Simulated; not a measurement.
# interstitial N in Si: molecular dynamics, part 3 of 3

The plan is to see whether the interstitial stays in its void or moves on. The start is relaxed first. Runs: 40 steps of 1.5 fs under a Nosé-Hoover thermostat at 1500 K; 110 steps of 1 fs at constant energy, with velocities drawn for 2100 K. The host cell (diamond) has 16 atoms; the extra atom is the last.

DFT PBE, plane waves, PAW, scalar-relativistic, collinear spin.

### Step 11. Frames from the trajectory

Positions (Å) and forces (eV/Å):

```xyz
17
Lattice="0.000 5.430 5.430 5.430 0.000 5.430 5.430 5.430 0.000" Properties=species:S:1:pos:R:3:forces:R:3 pbc="T T T" time_fs=18.0 T=1139 dE=1.9902
Si    0.104    0.139    0.091   -1.012   -3.607   -1.891
Si    1.314    1.348    1.325   -0.068    3.989    0.806
Si    2.630    2.724   -0.103   -0.773    0.368   -0.780
Si    4.297    3.736    1.125   -0.166    1.278    0.455
Si    2.788    0.448    2.621    1.158   -1.684    3.151
Si    4.076    1.577    4.597    0.040    0.140   -2.518
Si    5.398    2.643    2.837    1.016    0.096    1.215
Si    6.722    4.403    4.073    1.013   -1.032   -1.001
Si   -0.213    2.994    2.459    0.455   -1.122   -0.069
Si    1.335    4.227    3.815   -1.750   -0.776    2.489
Si    2.997    5.109    2.749    4.057   -1.135   -0.133
Si    4.035    6.889    3.930    0.354    0.388    0.028
Si    2.243    2.308    5.605   -1.482    1.444    0.715
Si    3.869    4.418    6.537   -0.496    0.547   -0.265
Si    5.602    5.864    5.461   -0.885   -0.644   -0.247
Si    6.857    6.264    7.393   -2.911    3.137   -1.508
N     2.137    4.084    6.005    1.450   -1.387   -0.447
17
Lattice="0.000 5.430 5.430 5.430 0.000 5.430 5.430 5.430 0.000" Properties=species:S:1:pos:R:3:forces:R:3 pbc="T T T" time_fs=37.0 T=1599 dE=1.0352
Si    0.074    0.026   -0.020   -0.287    0.701    1.711
Si    1.337    1.470    1.417    0.738   -0.882   -0.265
Si    2.440    2.691   -0.267   -0.243    1.155    1.152
Si    4.243    3.737    1.041   -0.194   -0.058    0.165
Si    2.995    0.317    2.802   -0.848   -0.433   -0.132
Si    4.117    1.655    4.514   -1.254   -0.360   -0.352
Si    5.432    2.676    2.863   -0.138    1.120    0.087
Si    6.705    4.366    3.959    0.697    0.394   -0.300
Si   -0.034    2.966    2.482   -1.266   -0.686    0.534
Si    1.204    4.374    3.845    1.565   -0.719   -0.949
Si    3.247    5.041    2.755   -1.317   -0.416    0.024
Si    3.823    6.891    3.908    2.326    0.585   -0.751
Si    2.108    2.367    5.797    0.575   -0.303   -0.560
Si    4.084    4.299    6.450   -1.310    0.818    0.791
Si    5.491    5.916    5.359    0.087   -0.557    0.016
Si    6.689    6.340    7.507    0.045   -0.491   -1.040
N     2.335    4.003    6.207    0.823    0.132   -0.132
17
Lattice="0.000 5.430 5.430 5.430 0.000 5.430 5.430 5.430 0.000" Properties=species:S:1:pos:R:3:forces:R:3 pbc="T T T" time_fs=55.0 T=963 dE=2.3532
Si    0.006   -0.049    0.013    0.392    2.277    0.997
Si    1.439    1.535    1.487    0.493   -2.455   -0.623
Si    2.248    2.759   -0.316    1.646   -0.373    0.858
Si    4.168    3.740    0.980   -0.272   -0.929    0.043
Si    3.126    0.132    2.979   -0.359    0.495   -2.104
Si    4.034    1.702    4.384   -0.391   -0.372    1.246
Si    5.447    2.811    2.901   -1.463    0.235   -0.951
Si    6.764    4.375    3.820   -0.289    1.607    0.932
Si    0.005    2.870    2.561   -1.137    0.707    0.201
Si    1.211    4.431    3.808    1.262   -0.254   -1.317
Si    3.409    4.926    2.770   -1.653    0.548    1.019
Si    3.849    6.963    3.816    0.620    0.392   -0.046
Si    2.019    2.411    5.925    1.100   -0.698   -1.107
Si    4.202    4.285    6.454    1.365    0.727    1.506
Si    5.391    5.898    5.266    0.635   -0.554    0.021
Si    6.493    6.399    7.488    0.410   -1.305   -0.674
N     2.622    3.888    6.357   -2.359   -0.046   -0.001
17
Lattice="0.000 5.430 5.430 5.430 0.000 5.430 5.430 5.430 0.000" Properties=species:S:1:pos:R:3:forces:R:3 pbc="T T T" time_fs=73.0 T=1024 dE=2.2263
Si   -0.029    0.100    0.159    0.597    0.177   -0.782
Si    1.583    1.357    1.499   -0.884   -0.499    0.083
Si    2.214    2.805   -0.277    1.241   -0.609   -0.148
Si    4.072    3.670    0.929    0.477    0.905    0.254
Si    3.220    0.007    2.943   -0.032    1.425   -1.456
Si    3.906    1.703    4.372    0.448   -0.323    0.754
Si    5.321    2.973    2.852   -0.657   -0.997   -0.219
Si    6.788    4.522    3.776   -0.892   -0.535    1.068
Si   -0.039    2.840    2.642    2.436    0.533   -1.591
Si    1.339    4.460    3.641   -1.622    0.504    1.051
Si    3.411    4.864    2.871    0.474    0.731   -0.360
Si    3.932    7.059    3.732   -1.842   -1.131    1.579
Si    2.050    2.367    5.937    1.343    0.087   -0.374
Si    4.358    4.326    6.611   -2.329   -0.524    0.209
Si    5.357    5.825    5.172    0.473   -0.058    0.006
Si    6.336    6.333    7.399    0.033    0.277    0.004
N     2.610    3.841    6.521    0.737    0.036   -0.078
17
Lattice="0.000 5.430 5.430 5.430 0.000 5.430 5.430 5.430 0.000" Properties=species:S:1:pos:R:3:forces:R:3 pbc="T T T" time_fs=92.0 T=756 dE=2.7811
Si   -0.012    0.276    0.221   -0.705   -1.784   -1.577
Si    1.651    1.120    1.512   -0.563    1.885   -0.286
Si    2.309    2.780   -0.247   -0.518   -0.491   -0.347
Si    4.026    3.698    0.903    0.955    2.108    0.106
Si    3.272    0.047    2.782   -1.865    1.682    2.446
Si    3.832    1.666    4.435    1.466   -0.217   -0.846
Si    5.118    3.033    2.783    0.977   -1.159    1.189
Si    6.745    4.614    3.829    0.921   -2.377   -0.710
Si    0.138    2.840    2.582    0.562   -1.256   -0.075
Si    1.309    4.548    3.569   -1.234    0.810    1.041
Si    3.446    4.883    2.950    0.199    0.526   -0.457
Si    3.864    7.065    3.790    0.634   -0.060   -0.015
Si    2.216    2.327    5.920   -0.510    0.180    1.194
Si    4.321    4.306    6.763    0.851   -1.130   -2.573
Si    5.354    5.746    5.098   -1.291    0.592    1.486
Si    6.187    6.294    7.296    0.630    1.300    0.041
N     2.691    3.779    6.658   -0.511   -0.608   -0.616
17
Lattice="0.000 5.430 5.430 5.430 0.000 5.430 5.430 5.430 0.000" Properties=species:S:1:pos:R:3:forces:R:3 pbc="T T T" time_fs=110.0 T=1192 dE=1.8794
Si   -0.047    0.263    0.120    0.552   -1.190   -0.727
Si    1.636    1.083    1.479   -0.661    1.642   -1.396
Si    2.366    2.712   -0.244   -0.233    0.632    0.516
Si    4.075    3.936    0.894   -0.502    0.097    0.446
Si    3.172    0.222    2.829    0.325   -1.831    0.357
Si    3.903    1.619    4.427    0.349    0.952    0.071
Si    5.023    2.968    2.826    1.436   -0.134    0.087
Si    6.768    4.467    3.836   -0.241   -0.951    0.152
Si    0.378    2.741    2.505   -1.725    0.626    1.044
Si    1.143    4.713    3.604    0.575    0.139   -0.767
Si    3.496    4.959    2.974   -1.409   -0.026   -0.117
Si    3.850    7.050    3.854    1.988    0.458   -1.093
Si    2.331    2.267    6.001   -0.890   -1.845    0.316
Si    4.321    4.195    6.691    0.245    0.250    0.460
Si    5.244    5.712    5.160    0.085   -0.570    0.018
Si    6.111    6.389    7.210    0.567    0.727    0.561
N     2.709    3.670    6.699   -0.462    1.025    0.073
```

Reading of run 2. The temperature starts at 2100 K and averages 964 K in the second half, where it ranges from 752 to 1192 K. The total energy strays from its start by at most 0.17 meV/atom, 0.1 % of the mean kinetic energy, which is good for a step of 1 fs. The farthest move is 1.11 Å against a mean nearest distance of 2.2 Å: a large displacement, and the run is too short to tell whether atoms leave their places. The interstitial N17 strays up to 1.15 Å from where this run began and ends 1.15 Å from it (the host's drift taken out).

### Step 12. What came out

The summary covers parts 1 to 3.

```
                                     quantity                                     value
                      relaxation of the start                  12 moves, 1.466 eV lower
                                run 1: length                        40 steps of 1.5 fs
      run 1: temperature, first and last step                            1500 and 717 K
              run 1: temperature, second half             mean 819 K, from 717 to 897 K
         run 1: potential energy, second half   +90 meV/atom from this run's first step
run 1: largest change of the conserved energy                             0.39 meV/atom
 run 1: mean square displacement, second half                      N 0.207, Si 0.084 Å²
                                run 2: length                         110 steps of 1 fs
      run 2: temperature, first and last step                           2100 and 1192 K
              run 2: temperature, second half            mean 964 K, from 752 to 1192 K
         run 2: potential energy, second half  +138 meV/atom from this run's first step
    run 2: largest change of the total energy                             0.17 meV/atom
 run 2: mean square displacement, second half                      N 0.925, Si 0.257 Å²
```

Mean temperatures of the second halves: 819 K, 964 K. In the last run: the interstitial N17 strays up to 1.15 Å from where this run began and ends 1.15 Å from it (the host's drift taken out). Averages from a run of 110 fs with 17 atoms are rough. The settings are cheap ones for dynamics (low accuracy level or one k-point).

Wall times with 17 atoms in the input: PBE relaxation, 3.4 min; PBE dynamics run (2 runs), 9.9 to 31 min each. They ran on one thread of Arm Neoverse V1. Launch command: `dft run input.yaml --threads 1 --pin off --max-ram 3072MiB --backend cpu --events-out ev --progress --plain --runs-dir out`. This isn't a like-for-like benchmark. The machines were shared with other jobs. The program was a development build.
